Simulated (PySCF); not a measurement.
# One shape, several levels: triplet NaI

Aim: a comparison of 6 runs (UHF/STO-3G, UB2PLYP/def2-TZVP, UBHLYP/def2-TZVP, UCAM-B3LYP/def2-TZVP, UPBE/def2-TZVP, USCS-MP2/def2-TZVP) of triplet NaI. Input form: a Python script.

The calculation is run with PySCF 2.14.0.

2 further runs of the same task are left out: 2 set aside as unsound or not needed.

## 1. The molecule

NaI has 2 atoms, charge 0, and is taken as a triplet. SMILES of the parent species: `[Na][I]`. The coordinates come from a PBE0-D4/def2-TZVP relaxation. That shape belongs to the parent species and isn't relaxed for this state.

Bond lengths: Na1–I2 2.715 Å.

## 2. A single-point energy at UHF/STO-3G (run 1)

The input, input.py:

```python
from pyscf import gto, scf

mol = gto.Mole()
mol.atom = '''
Na     0.000000     0.000000     0.083734
I      0.000000     0.000000     5.213395
'''
mol.max_memory = 1860
mol.unit = 'bohr'
mol.basis = 'sto-3g'
mol.spin = 2
mol.charge = 0
mol.verbose = 3
mol.build()

mf = scf.UHF(mol)
mf.conv_tol = 1e-10
mf.kernel()
if not mf.converged:
    mf = mf.newton().run(mf.mo_coeff, mf.mo_occ)

energy = mf.e_tot
print('E(%s) = %.9f' % ('HF', energy))
```

Run with:

```console
OMP_NUM_THREADS=1 python input.py
```

Output:

```text
WARN: HOMO 0.115319747991374 >= LUMO -0.691102280229264

WARN: HOMO 0.167328064281135 >= LUMO 0.0599914053570518

WARN: HOMO 0.15636136056433 >= LUMO 0.0565087613869469

WARN: HOMO 0.156937008931963 >= LUMO 0.0536314703477333

WARN: HOMO 0.156792596840745 >= LUMO 0.0525453906924223

WARN: HOMO 0.156840191017939 >= LUMO 0.0525074829463177

WARN: HOMO 0.156834463515518 >= LUMO 0.0524972702261038

WARN: HOMO 0.156837146736441 >= LUMO 0.0524966810729219

WARN: HOMO 0.156836737078907 >= LUMO 0.0524966325480479

converged SCF energy = -7010.31775360445  <S^2> = 2.0004127  2S+1 = 3.0002751
E(HF) = -7010.317753604
```

Wall time 0.77 s (1 thread of Arm Neoverse V1, shared host); peak memory 0.12 GiB.

## 3. The energy at UB2PLYP/def2-TZVP (core potential) (run 2)

The input, run.py:

```python
from pyscf import gto, dft, mp

mol = gto.Mole()
mol.atom = '''
Na     0.000000     0.000000     0.083734
I      0.000000     0.000000     5.213395
'''
mol.max_memory = 1860
mol.basis = 'def2-tzvp'
mol.ecp = {'I': 'def2-svp'}
mol.verbose = 3
mol.charge = 0
mol.spin = 2
mol.unit = 'bohr'
mol.build()

mf = dft.UKS(mol)
mf.xc = '0.53*HF + 0.47*B88, 0.73*LYP'
mf.grids.level = 5
mf.conv_tol = 1e-10
mf.kernel()
if not mf.converged:
    mf = mf.newton().run(mf.mo_coeff, mf.mo_occ)

pt = mp.MP2(mf, frozen=5).run()
etot = mf.e_tot + 0.27 * pt.e_corr
print('PT2 part  %.8f' % (0.27 * pt.e_corr))
print('E = %.10f Eh' % etot)
```

Run with:

```console
OMP_NUM_THREADS=1 python run.py
```

Output:

```text
WARN: HOMO -0.373336728690568 >= LUMO -1.09412859683365

WARN: HOMO -0.092756342010162 >= LUMO -0.241397278009607

WARN: HOMO -0.127276284349065 >= LUMO -0.166020418924042

WARN: HOMO -0.125198403720468 >= LUMO -0.177007508075398

WARN: HOMO -0.125671084078952 >= LUMO -0.184741929066064

WARN: HOMO -0.125772881431175 >= LUMO -0.186391236011062

WARN: HOMO -0.125565246747428 >= LUMO -0.186519823610766

WARN: HOMO -0.125516601550828 >= LUMO -0.186712313005742

WARN: HOMO -0.125510561060203 >= LUMO -0.186840691291692

WARN: HOMO -0.125509223428708 >= LUMO -0.186842939604688

WARN: HOMO -0.125509709317896 >= LUMO -0.186842957365705

WARN: HOMO -0.125509698094305 >= LUMO -0.186843376887424

converged SCF energy = -459.507875565957  <S^2> = 2.0044442  2S+1 = 3.0029614
E(UMP2) = -460.235358652706  E_corr = -0.727483086749263
E(SCS-UMP2) = -460.162048472228  E_corr = -0.654172906270855
PT2 part  -0.19642043
E = -459.7042959994 Eh
```

Wall time 13 s (1 thread of Arm Neoverse V1, shared host); peak memory 0.39 GiB.

Runs 3 to 4 aren't shown in full; the table further down has their settings and results.

## 4. The energy at UPBE/def2-TZVP (core potential) (run 5)

The input, input.py:

```python
from pyscf import gto, dft

mol = gto.M(
    atom=[
    ('Na', (-0.000000, 0.000000, 0.044310)),
    ('I', (0.000000, -0.000000, 2.758810)),
],
    charge=0,
    spin=2,
    max_memory=1860,
    basis='def2-tzvp',
    ecp={'I': 'def2-svp'},
    verbose=3,
)

mf = dft.UKS(mol)
mf.xc = 'pbe'
mf.conv_tol = 1e-10
mf.grids.level = 5
mf.kernel()
if not mf.converged:
    mf = mf.newton().run(mf.mo_coeff, mf.mo_occ)

etot = mf.e_tot
print(f'total energy: {etot:.8f} hartree')
```

Run with:

```console
OMP_NUM_THREADS=1 python input.py
```

Output:

```text
WARN: HOMO -0.459569220841473 >= LUMO -1.07642845716309

WARN: HOMO 0.0145577968353599 >= LUMO -0.000735262474815549

WARN: HOMO -0.141278351745619 >= LUMO -0.514945937691417

WARN: HOMO -0.122727856329043 >= LUMO -0.216761988813243

WARN: HOMO -0.0952721056017864 >= LUMO -0.230977184801293

WARN: HOMO -0.0909803622480112 >= LUMO -0.274092641298873

WARN: HOMO -0.0940581861444301 >= LUMO -0.277046970640039

WARN: HOMO -0.0934242581919804 >= LUMO -0.277066804227036

WARN: HOMO -0.0933906034913861 >= LUMO -0.27720011279113

WARN: HOMO -0.0934483063817737 >= LUMO -0.277124777970736

WARN: HOMO -0.0934422040407554 >= LUMO -0.27711331408665

WARN: HOMO -0.0934421154971261 >= LUMO -0.277111517840837

WARN: HOMO -0.0934438722354045 >= LUMO -0.277111164214311

WARN: HOMO -0.0934436268177024 >= LUMO -0.277110889109162

converged SCF energy = -459.810500035007  <S^2> = 2.0022289  2S+1 = 3.0014855
total energy: -459.81050004 hartree
```

Run time: 12 s. Hardware: 1 thread of Arm Neoverse V1, shared host; peak memory 0.39 GiB.

## 5. A single-point energy at USCS-MP2/def2-TZVP (core potential) (run 6)

The input, run.py:

```python
from pyscf import gto, scf, mp

mol = gto.M(
    atom='Na -0.000000 0.000000 0.044310; I 0.000000 -0.000000 2.758810',
    charge=0,
    basis='def2-tzvp',
    spin=2,
    max_memory=1860,
    ecp={'I': 'def2-svp'},
    verbose=3,
)

mf = scf.UHF(mol)
mf.conv_tol = 1e-10
mf.kernel()
if not mf.converged:
    mf = mf.newton().run(mf.mo_coeff, mf.mo_occ)

pt = mp.MP2(mf, frozen=5).run()
energy = mf.e_tot + 1.2 * pt.e_corr_os + pt.e_corr_ss / 3
print(f'total energy: {energy:.8f} hartree')
```

Run with:

```console
OMP_NUM_THREADS=1 python run.py
```

Output:

```text
WARN: HOMO -0.322587235405067 >= LUMO -1.10391068344746

converged SCF energy = -458.487356475464  <S^2> = 2.0097025  2S+1 = 3.0064614
E(UMP2) = -459.124258372895  E_corr = -0.636901897431092
E(SCS-UMP2) = -459.059435806772  E_corr = -0.572079331308466
total energy: -459.05943581 hartree
```

Run time: 2.8 s. Hardware: 1 thread of Arm Neoverse V1, shared host; peak memory 0.2 GiB.

## 6. Overview of the runs

```csv
run,level,core potential,frozen core orbitals,energy (Eh),dipole moment (D) of the reference,⟨S²⟩,wall time
1,UHF/STO-3G,–,–,-7010.317754,1.36,2.000,0.77 s
2,UB2PLYP/def2-TZVP (core potential),def2-svp,5,-459.704296,3.55,2.004,13 s
3,UBHLYP/def2-TZVP (core potential),def2-svp,–,-459.888381,3.38,2.004,12 s
4,UCAM-B3LYP/def2-TZVP (core potential),def2-svp,–,-459.936757,3.33,2.003,20 s
5,UPBE/def2-TZVP (core potential),def2-svp,–,-459.810500,3.00,2.002,12 s
6,USCS-MP2/def2-TZVP (core potential),def2-svp,5,-459.059436,4.41,2.010,2.8 s
```

## 7. Results

| quantity | value |
| --- | --- |
| run 6: total energy | -459.05944 Eh |
| run 6: dipole moment (Hartree–Fock density) | 4.41 D |
| run 6: HOMO energy (Hartree–Fock orbitals) (highest over α and β) | -4.26 eV |
| run 6: LUMO energy (Hartree–Fock orbitals) (lowest over α and β) | -2.50 eV |
| run 6: correlation energy (5 core orbitals frozen) | -572.1 mEh |
| run 6: ⟨S²⟩ of the reference determinant | 2.010 |

What this shows: Over runs 1, 2, 3, 4, 5 the dipole moment (its size) runs from 1.36 D (UHF/STO-3G) to 3.55 D (UB2PLYP/def2-TZVP). The two ends differ in method and basis and core potential. A double hybrid's value is that of its SCF part. Totals of different functionals can't be ranked against each other. Some runs of one species differ in core potentials or relativity; totals across that change don't compare. In run 1 the basis is minimal, so the values are rough. In run 1 relativity is left out where basis or elements ask for it. All runs together took 60 s, the longest 20 s.
